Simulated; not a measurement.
# WCCl2: what a guessed cell relaxes into, part 2 of 2

Aim: relax a trial structure of WCCl2 and see where it ends.

DFT PBE, scalar-relativistic, plane waves, PAW. The steps go on from the part before.

### Step 4. Full relaxation

The end of the coarse run is made exact in the group found at a tolerance of 0.06 Å and reduced to its primitive cell.

Input file input.yaml:

```yaml
crystal:
  lattice:
    - [4.855814211, 0.0, 0.0]
    - [0.0, 4.855814211, 0.0]
    - [0.0, 0.0, 3.9512261506]
  atoms:
    - { symbol: W, position: [0.0, 0.0, 0.0] }
    - { symbol: C, position: [0.0, 0.0, 0.5], spin: 0.25 }
    - { symbol: Cl, position: [0.5, 0.0, 0.0] }
    - { symbol: Cl, position: [0.0, 0.5, 0.0] }
basis:
  ecutwfc: 420
kpoints:
  mp_grid: { grid: [10, 10, 12] }
hamiltonian:
  xc: pbe
scf:
  occupations: { method: gaussian, width: 0.1 }
output:
  forces: true
  stress: true
  eigenvalues: true
  populations: true
magnetization:
  spin_polarized: true
relax:
  adjacent_minimum: "off"
  f_tol: 0.01
  max_steps: 80
  cell: { stress_tol: 0.05 }
```

On the command line:

```
dft run input.yaml --threads 1 --pin off --max-ram 2048MiB --backend cpu --events-out ev --progress --plain --runs-dir out
```

Log, shortened:

```text
Warning: RAYON_NUM_THREADS=1 ignored (pool sized by the plan → 1); use --threads N
[...]
Pseudopotentials: kind: paw
Pseudopotential: W, paw, valence charge 14, recommended cutoff 420 eV (normal), W.paw
Pseudopotential: C, paw, valence charge 4, recommended cutoff 420 eV (normal), C.paw
Pseudopotential: Cl, paw, valence charge 7, recommended cutoff 420 eV (normal), Cl.paw
Functional definition: PBE
[...]
Crystal: 4 atoms, lattice volume = 93.166 Å³
Basis set: ecut = 420 eV, 1841 PW (Γ), exchange–correlation on 72×72×54 points (8 copies of the dense FFT grid, shifted against one another)
Bands: 21, of which v1, the nominal top of the filled ones, is band 16 counted from 1 (15 counted from 0)
Symmetry: 16 space group operations
Space group: P4/mmm (ITA 123), of the structure as read, at distance tolerance 4.5e-5 Å
Magnetic group: BNS 123.339 (UNI 999), of the structure as read, at distance tolerance 4.5e-5 Å
k-points: 147 of 1200
[...]
Starting moments: Σ|m| = 0.25 μB on 1 of 4 sites
[...]
WARN: the starting moments were not kept: the SCF closed with an absolute magnetisation of 1.0e-5 μB, where they sum to 0.25 μB in size (1 site). That is at most 0.1 of that sum. Measured as dr2_m measures the in/out step, that magnetisation stands 2.2e-11 eV from none, at or under the [...]
  k-point 0 ↑: bands = ["-69.3919", "-33.8413", "-33.8413", "-33.3406", "-11.3207", "-10.7311", "-5.0752", "-0.2201", "-0.2201", "1.6630", "1.9939", "1.9939", "2.4027", "4.0425", "4.7633", "4.7633", "5.6041", "5.8912", "5.8912", "6.2691", "6.6685"]
[...]
--- Relaxed structure (3 steps of the walk, 3 accepted, 1 SCFs on fresh bases) ---
  F+E_penalty+E_count = -12792.71425889 eV   max|allowed force component| = 3.353e-30 eV/Å   (the final SCF, on the basis selected at the relaxed cell)
  cell:  # Å, volume = 92.9683 Å³
    - [4.86177567759234, -2.578658851147922e-35, 0.0]
    - [-2.578658851147922e-35, 4.86177567759234, 0.0]
    - [0.0, 0.0, 3.933192629370333]
  atoms:
    - { symbol: W, position: [1.7187663135734913e-37, -1.256727927116218e-88, 0.0] }
    - { symbol: C, position: [4.599515487027653e-38, 9.683190499005584e-39, 0.49999999999999994] }
    - { symbol: Cl, position: [0.5, 9.683190499005308e-39, 0.0] }
    - { symbol: Cl, position: [-2.1545098860287437e-37, 0.5, 0.0] }
--- Löwdin populations: 4 sites ---
  site symbol       q [e]    m [muB]
     0      W     13.0923     0.0000
     1      C      4.4481    -0.0000
     2     Cl      7.1578     0.0000
     3     Cl      7.1578     0.0000
  spilling = 0.004496 (of n_electrons = 32.000000)
```

Wall time 3.3 min (1 thread of AMD EPYC 7R43 (Zen 3), shared host); peak memory 0.75 GiB.

Relaxation path:

```csv
step,E - E(step 1) (eV/cell),largest force component (eV/Å),pressure (GPa),volume (Å³)
1,0.0000,0.0000,-0.31,93.17
2,-0.0017,0.0000,-0.04,92.97
3,-0.0018,0.0000,-0.01,92.97
4,-0.0017,0.0000,-0.01,92.97
```

Step 1 is the start. Step 4 repeats the geometry before it on a plane-wave basis chosen anew for that cell, so its energy need not be comparable with the rows above.

|  | before | after | change |
| --- | --- | --- | --- |
| a (Å) | 4.856 | 4.862 | +0.1 % |
| b (Å) | 4.856 | 4.862 | +0.1 % |
| c (Å) | 3.951 | 3.933 | -0.5 % |
| volume (Å³/atom) | 23.29 | 23.24 | -0.2 % |
| shortest distance (Å) | 1.976 | 1.967 | -0.5 % |
| space group (0.01 Å) | P4/mmm | P4/mmm | same |

Forces and stress were held to the start's 16 operations: a distortion of lower symmetry was not tested.

By site:

```
atom  Löwdin electrons
  W1             13.09
  C2              4.45
 Cl3              7.16
 Cl4              7.16
```

### Step 5. A run with other settings

Input file input.yaml:

```yaml
crystal:
  lattice:
    - [4.8617756776, 0.0, 0.0]
    - [0.0, 4.8617756776, 0.0]
    - [0.0, 0.0, 3.9331926294]
  atoms:
    - { symbol: W, position: [0.0, 0.0, 0.0] }
    - { symbol: C, position: [0.0, 0.0, 0.5], spin: 0.25 }
    - { symbol: Cl, position: [0.5, 0.0, 0.0] }
    - { symbol: Cl, position: [0.0, 0.5, 0.0] }
basis:
  ecutwfc: 420
kpoints:
  mp_grid: { grid: [10, 10, 12] }
hamiltonian:
  xc: pbe
scf:
  occupations: { method: gaussian, width: 2.0 }
  max_iter: 60
output:
  forces: true
  eigenvalues: true
  stress: true
magnetization:
  spin_polarized: true
```

On the command line:

```
dft run input.yaml --threads 1 --pin off --max-ram 2048MiB --backend cpu --events-out ev --progress --plain --runs-dir out
```

Log, shortened:

```text
Warning: RAYON_NUM_THREADS=1 ignored (pool sized by the plan → 1); use --threads N
band count auto-derived: 28 (N_el = 32.0; filled up to band 16; 21 by the electrons, moments and atoms)
[...]
Pseudopotentials: kind: paw
Pseudopotential: W, paw, valence charge 14, recommended cutoff 420 eV (normal), W.paw
Pseudopotential: C, paw, valence charge 4, recommended cutoff 420 eV (normal), C.paw
Pseudopotential: Cl, paw, valence charge 7, recommended cutoff 420 eV (normal), Cl.paw
Functional definition: PBE
[...]
Crystal: 4 atoms, lattice volume = 92.968 Å³
Basis set: ecut = 420 eV, 1841 PW (Γ), exchange–correlation on 72×72×54 points (8 copies of the dense FFT grid, shifted against one another)
Bands: 28, of which v1, the nominal top of the filled ones, is band 16 counted from 1 (15 counted from 0)
Symmetry: 16 space group operations
Space group: P4/mmm (ITA 123), of the structure as read, at distance tolerance 4.5e-5 Å
Magnetic group: BNS 123.339 (UNI 999), of the structure as read, at distance tolerance 4.5e-5 Å
k-points: 147 of 1200
[...]
WARN: the starting moments were not kept: the SCF closed with an absolute magnetisation of 1.7e-6 μB, where they sum to 0.25 μB in size (1 site). That is at most 0.1 of that sum. Measured as dr2_m measures the in/out step, that magnetisation stands 5.3e-13 eV from none, at or under the [...]
SCF converged after 11 iterations
Magnetization: 0.0000 μB (16.0000 up, 16.0000 down)
Absolute magnetization: 0.0000 μB (∫|ρ↑−ρ↓|, with the PAW one-centre terms)
Spin contamination: 0.0000 ħ² per cell (⟨S²⟩ above its minimum at these occupations)
Per-site moments (μB) at R_I (Å): [(2.5384098046278165e-7, 0.8112209798137501), (2.5920912063106055e-7, 0.8112209798137501), (1.7296764810429802e-8, 1.0027412335049999), (1.7296764730505464e-8, 1.0027412335049999)]
Free energy (F): -12794.907095 eV
[...]
E sigma→0 (E₀):  -12792.835751 eV
Entropy (-TS):   -4.142689 eV (-1035.672 meV/atom)
Fermi energy:    5.343728 eV
[...]
--- Forces (eV/Å), atoms counted from 1 ---
  atom   1  W     -0.00000000     0.00000000     0.00000000
  atom   2  C     -0.00000000     0.00000000     0.00000000
  atom   3  Cl     0.00000000    -0.00000000     0.00000000
  atom   4  Cl     0.00000000     0.00000000     0.00000000
[...]
--- Stress (GPa, compression-positive) ---
        2.855337       0.000000       0.000000
        0.000000       2.855337       0.000000
        0.000000       0.000000       8.782036
  P = ⅓ Tr σ = 4.8309 GPa (48.309 kbar)
--- Band table (eV; the first three rows and the last of 294) ---
[... band rows left out ...]
[...]
```

It took 51 s on 1 thread of AMD EPYC 7R43 (Zen 3), shared host; peak memory 0.82 GiB.

### Step 6. A look at that input

The program finished normally, with warnings (seeded moment not kept). Its log warns: «the starting moments were not kept: the SCF closed with an absolute magnetisation of 1.7e-6 μB, where they sum to 0.25 μB in size (1 site) ...»

Look at the input: scf.occupations.width is 2.0. The width is far wider than usual, so occupations near the Fermi level are blurred and the entropy term grows.

The way back: set scf.occupations.width to 0.1.

```
    run     ending         energy change  pressure (GPa)  gap (eV)  force (eV/Å)  cycles     time
 step 4  converged                     0             0.0      0.00          0.00       -  3.3 min
altered  converged  -31.6 meV/atom (σ→0)             4.8      0.00          0.00      11     51 s
```

Changing the smearing moves the energy by -31.6 meV/atom (σ→0 values), and the pressure goes from 0.0 to 4.8 GPa.

### Step 7. What came out

The summary covers parts 1 to 2. Changes of volume or cell count from the first structure of part 1.

| quantity | value |
| --- | --- |
| symmetry at the end (tolerance 0.05 Å) | space group P4/mmm (No. 123) |
| conventional cell | a = 4.862 Å, b = 4.862 Å, c = 3.933 Å, α = 90.00°, β = 90.00°, γ = 90.00° |
| volume | 23.24 Å³/atom |
| energy over the elements (uncorrected; H, N, O, F and Cl as molecules) | +0.49 eV/atom |
| gap on the mesh | none (metal) |

In words: The space group P4/mmm (No. 123) is kept, and the volume per atom shrinks by 10.0 % from the first guess. With a positive formation energy it can't be a ground state. No finished test with a distortion of lower symmetry is shown, so the end may be a saddle point. The runs treat W without spin-orbit coupling. Other magnetic orders were not searched.
